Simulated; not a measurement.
# RuRh: one candidate of a structure search

Aim: relax a trial structure of RuRh and see where it ends.

Program: an electronic-structure code. Level of theory: DFT PBE, scalar-relativistic, plane waves, PAW. These are calculated values, not measurements.

### 1 The starting structure

Symmetry: P6mm, No. 183, hexagonal system. The conventional cell has a = 2.738 Å, b = 2.738 Å, c = 5.021 Å, α = 90.00°, β = 90.00°, γ = 120.00°. Ru (site symmetry 6mm) is surrounded by 1 Rh at 2.19 Å. Rh (site symmetry 6mm) has 1 Ru at 2.19 Å in its first shell of neighbours.

As a file:

```cif
data_structure
_symmetry_space_group_name_H-M 'P6mm'
_symmetry_Int_Tables_number 183
_cell_length_a 2.7383
_cell_length_b 2.7383
_cell_length_c 5.0207
_cell_angle_alpha 90.000
_cell_angle_beta 90.000
_cell_angle_gamma 120.000
_cell_volume 32.60
loop_
_atom_site_label
_atom_site_type_symbol
_atom_site_symmetry_multiplicity
_atom_site_Wyckoff_symbol
_atom_site_fract_x
_atom_site_fract_y
_atom_site_fract_z
_atom_site_occupancy
Ru1 Ru 1 a 0.00000 0.00000 0.07715 1
Rh1 Rh 1 a 0.00000 0.00000 0.51353 1
```

The cell is invented: random cell by space group and Wyckoff sites (P6mm, No. 183). Its size is a rough estimate.

### 2 The guess as it stands, on a coarse mesh

input.yaml

```yaml
crystal:
  lattice:
    - [2.73828828, 0.0, 0.0]
    - [-1.36914414, 2.37142721, 0.0]
    - [0.0, 0.0, 5.02074494]
  atoms:
    - { symbol: Ru, position: [0.0, 0.0, 0.07715352] }
    - { symbol: Rh, position: [0.0, 0.0, 0.5135306] }
basis:
  ecutwfc: 420
kpoints:
  mp_grid: { grid: [6, 6, 4] }
hamiltonian:
  xc: pbe
scf:
  occupations: { method: gaussian, width: 0.1 }
  lower_state_search: "off"
output:
  forces: true
  stress: true
  eigenvalues: true
```

Started as:

```
$ dft run input.yaml --threads 1 --pin off --max-ram 2560MiB --backend cpu --events-out ev --progress --plain --runs-dir out
```

Log, shortened:

```text
[...]
SCF converged after 7 iterations
Free energy (F): -12279.783399 eV
[...]
E sigma→0 (E₀):  -12279.772777 eV
Entropy (-TS):   -0.021244 eV (-10.622 meV/atom)
Fermi energy:    18.636320 eV
[...]
--- Forces (eV/Å), atoms counted from 1 ---
  atom   1  Ru    -0.00000000     0.00000000    -2.33806142
  atom   2  Rh     0.00000000    -0.00000000     2.33807565
[...]
--- Stress (GPa, compression-positive) ---
      -13.506464       0.000000       0.000000
        0.000000     -13.506464       0.000000
       -0.000000       0.000000      22.525128
  P = ⅓ Tr σ = -1.4959 GPa (-14.959 kbar)
--- Band table (eV; the first three rows and the last of 21) ---
  k-point 0: bands = ["-60.0894", "-54.3752", "-28.4705", "-27.5812", "-27.5812", "-24.4366", "-23.9099", "-23.9099", "11.5866", "13.0147", "14.4343", "16.0366", "16.0366", "16.5707", "16.5707", "16.9193", "16.9193", "18.6824", "19.8057", "19.8057", "24.9780"]
[...]
```

It took 1.4 s on 1 thread of Arm Neoverse V1, shared host; peak memory 0.28 GiB.

The probe gives pressure -1.5 GPa, largest force 2.34 eV/Å, gap on this mesh none (metal). A cheap, loose relaxation comes first.

[end of part 1 of 3]
